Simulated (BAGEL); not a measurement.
# A workflow on CuCl2 (SMILES [Cl][Cu][Cl]), part 2 of 3

BAGEL 1.2.2. The steps go on from the part before.

## (4) The energy at NEVPT2(5,4)/aug-pcseg-1 (density fitting with tzvpp-jkfit, property bond stretch) (run 5)

Input file nevpt2.json:

```json
{ "bagel" : [

{
  "title" : "molecule",
  "basis" : "aug-pcseg-1.json",
  "df_basis" : "tzvpp-jkfit",
  "angstrom" : true,
  "geometry" : [
    { "atom" : "Cu", "xyz" : [       0.008880,       0.011408,      -1.221246 ] },
    { "atom" : "Cl", "xyz" : [      -0.015280,      -0.019280,       2.034520 ] },
    { "atom" : "Cl", "xyz" : [       0.024520,       0.030898,      -3.255106 ] }
  ]
},

{ "title" : "hf", "charge" : 1 },

{ "title" : "casscf", "nstate" : 1, "nact" : 4, "nclosed" : 29, "nspin" : 1, "maxiter" : 200, "natocc" : true },

{ "title" : "nevpt2", "nstate" : 1, "nact" : 4, "nclosed" : 29, "nspin" : 1, "maxiter" : 200, "natocc" : true, "ncore" : 15 }

]}
```

The basis set aug-pcseg-1 is read from a file made from the Basis Set Exchange's data (not shown).

The run is started by

```console
$ BAGEL_NUM_THREADS=1 BAGEL nevpt2.json > nevpt2.out
```

Standard output:

```text
* using 1 threads per process

  ===============================================================
  ===============================================================

  *** Geometry ***

  { "atom" : "Cu", "xyz" : [      0.016781,      0.021558,     -2.307820 ] },
  { "atom" : "Cl", "xyz" : [     -0.028875,     -0.036434,      3.844686 ] },
  { "atom" : "Cl", "xyz" : [      0.046336,      0.058389,     -6.151259 ] },

  Number of auxiliary basis functions:      520

  Since a DF basis is specified, we compute 2- and 3-index integrals:
    o Being stored without compression. Storage requirement is 0.042 GB

  Number of basis functions:      101
  Number of electrons      :       63

    * METHOD: MOLECULE                             0.26

  *** RHF ***

  === Nuclear Repulsion ===
   237.2946714430

      * DIIS with orbital gradients will be used.

  === RHF iteration (aug-pcseg-1.json) ===
      0      -2556.59754719          0.02198366           0.11
      1      -2551.02305124          0.11713604           0.12
      2      -2555.67034122          0.04022600           0.11
      3      -2556.98556941          0.01057688           0.11
      4      -2557.05225349          0.00705717           0.12
      5      -2557.10902870          0.00561982           0.12
      6      -2557.11458217          0.00391144           0.12
      7      -2557.12508394          0.00333482           0.11
      8      -2557.13994519          0.00193853           0.12
      9      -2557.14210361          0.00138448           0.12
     10      -2557.14407542          0.00057122           0.11
     11      -2557.14442091          0.00015526           0.11
     12      -2557.14443747          0.00006800           0.12
     13      -2557.14445017          0.00002066           0.12
     14      -2557.14445134          0.00000734           0.12
     15      -2557.14445145          0.00000357           0.11
     16      -2557.14445149          0.00000076           0.12
     17      -2557.14445149          0.00000019           0.12
     18      -2557.14445149          0.00000011           0.11
     19      -2557.14445149          0.00000008           0.12
     20      -2557.14445149          0.00000008           0.12
     21      -2557.14445149          0.00000007           0.12
     22      -2557.14445149          0.00000006           0.12
     23      -2557.14445149          0.00000005           0.12
     24      -2557.14445149          0.00000004           0.12
     25      -2557.14445149          0.00000003           0.12
     26      -2557.14445149          0.00000002           0.12
     27      -2557.14445149          0.00000002           0.12
     28      -2557.14445149          0.00000002           0.11
     29      -2557.14445149          0.00000002           0.11
     30      -2557.14445149          0.00000002           0.11
     31      -2557.14445149          0.00000002           0.11
     32      -2557.14445149          0.00000001           0.10
     33      -2557.14445149          0.00000001           0.10
     34      -2557.14445149          0.00000001           0.11
     35      -2557.14445149          0.00000001           0.12
    * SCF iteration converged.

    * Permanent dipole moment:
           (    0.013651,     0.017018,    -1.776381) a.u.

    * METHOD: HF                                   4.40

  ---------------------------
      CASSCF calculation
  ---------------------------

    * nstate   :      1
    * nclosed  :     29
    * nact     :      4
    * nvirt    :     68
  === CASSCF iteration (aug-pcseg-1.json) ===

    * Using the second-order algorithm

      0  0     -2557.63155093     1.20e-02      0.04

      1  0     -2557.66361059     1.52e-03      0.71

      2  0     -2557.66420105     1.31e-03      1.15

      3  0     -2557.66494931     2.43e-04      0.98

      4  0     -2557.66515021     4.86e-05      0.99

      5  0     -2557.66548283     6.01e-05      0.84

      6  0     -2557.66839340     2.32e-04      0.56

      7  0     -2557.67159058     2.21e-04      0.67

      8  0     -2557.67180191     2.95e-05      1.13

      9  0     -2557.67181130     1.27e-05      0.96

     10  0     -2557.67181543     9.40e-06      1.02

     11  0     -2557.67181745     6.77e-06      1.02

     12  0     -2557.67181851     4.98e-06      1.04

     13  0     -2557.67181909     3.73e-06      1.20

     14  0     -2557.67181942     2.83e-06      1.26

     15  0     -2557.67181961     2.17e-06      1.14

     16  0     -2557.67181972     1.67e-06      1.27

     17  0     -2557.67181979     1.30e-06      1.29

     18  0     -2557.67181983     1.02e-06      1.33

     19  0     -2557.67181985     8.00e-07      1.29

     20  0     -2557.67181987     6.36e-07      1.28

     21  0     -2557.67181988     5.12e-07      1.15

     22  0     -2557.67181989     4.25e-07      1.02

     23  0     -2557.67181989     3.67e-07      1.28

     24  0     -2557.67181989     3.37e-07      1.02

     25  0     -2557.67181989     3.31e-07      1.17

     26  0     -2557.67181989     3.45e-07      1.18

     27  0     -2557.67181990     3.73e-07      0.99

     28  0     -2557.67181990     4.13e-07      1.18

     29  0     -2557.67181990     4.65e-07      1.00

     30  0     -2557.67181990     5.26e-07      1.19

     31  0     -2557.67181990     5.98e-07      0.80

     32  0     -2557.67181990     6.81e-07      1.03

     33  0     -2557.67181991     7.75e-07      1.18

     34  0     -2557.67181991     8.79e-07      0.93

     35  0     -2557.67181991     1.00e-06      1.13

     36  0     -2557.67181992     1.15e-06      0.79

     37  0     -2557.67181993     1.31e-06      1.16

     38  0     -2557.67181994     1.49e-06      0.79

     39  0     -2557.67181995     1.69e-06      1.14

     40  0     -2557.67181997     1.94e-06      0.83

     41  0     -2557.67181999     2.20e-06      1.14

     42  0     -2557.67182001     2.51e-06      0.83

     43  0     -2557.67182005     2.83e-06      1.14

     44  0     -2557.67182009     3.22e-06      0.82

     45  0     -2557.67182014     3.61e-06      1.20

     46  0     -2557.67182020     4.04e-06      0.87

     47  0     -2557.67182027     4.50e-06      1.27

     48  0     -2557.67182035     4.97e-06      1.18

     49  0     -2557.67182045     5.43e-06      1.30

     50  0     -2557.67182056     5.85e-06      1.04

     51  0     -2557.67182068     6.26e-06      1.23

     52  0     -2557.67182082     6.60e-06      1.04

     53  0     -2557.67182097     6.84e-06      1.10

     54  0     -2557.67182112     7.04e-06      0.80

     55  0     -2557.67182128     7.10e-06      1.13

     56  0     -2557.67182144     7.09e-06      0.77

     57  0     -2557.67182160     7.00e-06      1.07

     58  0     -2557.67182175     6.82e-06      1.04

     59  0     -2557.67182190     6.57e-06      1.09

     60  0     -2557.67182203     6.27e-06      0.82

     61  0     -2557.67182216     5.90e-06      1.09

     62  0     -2557.67182228     5.50e-06      0.92

     63  0     -2557.67182238     5.11e-06      1.18

     64  0     -2557.67182247     4.71e-06      0.93

     65  0     -2557.67182255     4.30e-06      1.10

     66  0     -2557.67182262     3.93e-06      1.14

     67  0     -2557.67182267     3.57e-06      1.21

     68  0     -2557.67182272     3.22e-06      0.97

     69  0     -2557.67182276     2.91e-06      1.18

     70  0     -2557.67182280     2.62e-06      0.96

     71  0     -2557.67182283     2.36e-06      1.29

     72  0     -2557.67182285     2.12e-06      1.18

     73  0     -2557.67182287     1.90e-06      1.14

     74  0     -2557.67182288     1.71e-06      1.13

     75  0     -2557.67182290     1.53e-06      1.18

     76  0     -2557.67182291     1.37e-06      1.15

     77  0     -2557.67182292     1.23e-06      1.19

     78  0     -2557.67182292     1.10e-06      1.12

     79  0     -2557.67182293     9.90e-07      1.21

     80  0     -2557.67182293     8.87e-07      0.79

     81  0     -2557.67182294     7.94e-07      1.10

     82  0     -2557.67182294     7.14e-07      1.02

     83  0     -2557.67182294     6.40e-07      1.18

     84  0     -2557.67182294     5.74e-07      1.07

     85  0     -2557.67182294     5.14e-07      1.06

     86  0     -2557.67182295     4.60e-07      0.97

     87  0     -2557.67182295     4.13e-07      1.21

     88  0     -2557.67182295     3.70e-07      0.96

     89  0     -2557.67182295     3.31e-07      1.14

     90  0     -2557.67182295     2.96e-07      1.17

     91  0     -2557.67182295     2.66e-07      1.13

     92  0     -2557.67182295     2.38e-07      1.13

     93  0     -2557.67182295     2.14e-07      1.00

     94  0     -2557.67182295     1.92e-07      1.14

     95  0     -2557.67182295     1.72e-07      0.96

     96  0     -2557.67182295     1.54e-07      1.20

     97  0     -2557.67182295     1.38e-07      1.06

     98  0     -2557.67182295     1.24e-07      1.26

     99  0     -2557.67182295     1.11e-07      1.03

    100  0     -2557.67182295     9.95e-08      1.17

    101  0     -2557.67182295     8.96e-08      1.12

    102  0     -2557.67182295     8.03e-08      1.12

    103  0     -2557.67182295     7.19e-08      1.07

    104  0     -2557.67182295     6.46e-08      1.09

    105  0     -2557.67182295     5.78e-08      1.05

    106  0     -2557.67182295     5.19e-08      1.08

    107  0     -2557.67182295     4.63e-08      1.03

    108  0     -2557.67182295     4.15e-08      1.15

    109  0     -2557.67182295     3.72e-08      0.98

    110  0     -2557.67182295     3.35e-08      0.90

    111  0     -2557.67182295     3.01e-08      1.23

    112  0     -2557.67182295     2.68e-08      0.98

    113  0     -2557.67182295     2.41e-08      1.21

    114  0     -2557.67182295     2.16e-08      1.00

    115  0     -2557.67182295     1.93e-08      1.22

    116  0     -2557.67182295     1.73e-08      0.99

    117  0     -2557.67182295     1.55e-08      1.18

    118  0     -2557.67182295     1.39e-08      0.96

    119  0     -2557.67182295     1.25e-08      1.17

    120  0     -2557.67182295     1.12e-08      1.02

    121  0     -2557.67182295     1.00e-08      1.21

    122  0     -2557.67182295     8.99e-09      1.00

    * Second-order optimization converged. *

     guess   0:   closed 11..                 open ..1.

  === FCI iteration ===

      0  0     -2557.66413740     2.34e-02      0.00
      1  0     -2557.67182238     2.01e-04      0.00
      2  0     -2557.67182295     1.93e-06      0.00
      3  0     -2557.67182295     1.13e-07      0.00
      4  0     -2557.67182295     1.09e-08      0.00
      5  0 *   -2557.67182295     1.55e-12      0.00

     * ci vector, state   0, <S^2> = 0.7500
       22a.    -0.9977664868
       2.a2    -0.0589251644

    * METHOD: CASSCF                             131.10

    * freezing 15 orbitals

  === DF-NEVPT2 calculation ===

    * 3-index integral transformation done
    * assembly done

      NEVPT2 correlation energy:   -0.6530204709      0.25

          (+0)     -0.4844040501
          (+0)'    -0.0220495038
          (+1)     -0.0126930595
          (+1)'    -0.0000008082
          (+2)     -0.0004959909
          (-1)     -0.0906782621
          (-1)'    -0.0130528229
          (-2)     -0.0296459732

      NEVPT2 total energy:       -2558.3248434211

    * METHOD: NEVPT2                               0.45

  ===============================================================
```

It took 2.3 min on 1 thread of Arm Neoverse V2, shared host; peak memory 0.17 GiB.

Run 6 isn't shown in full; the table further down has it.

[end of part 2 of 3]
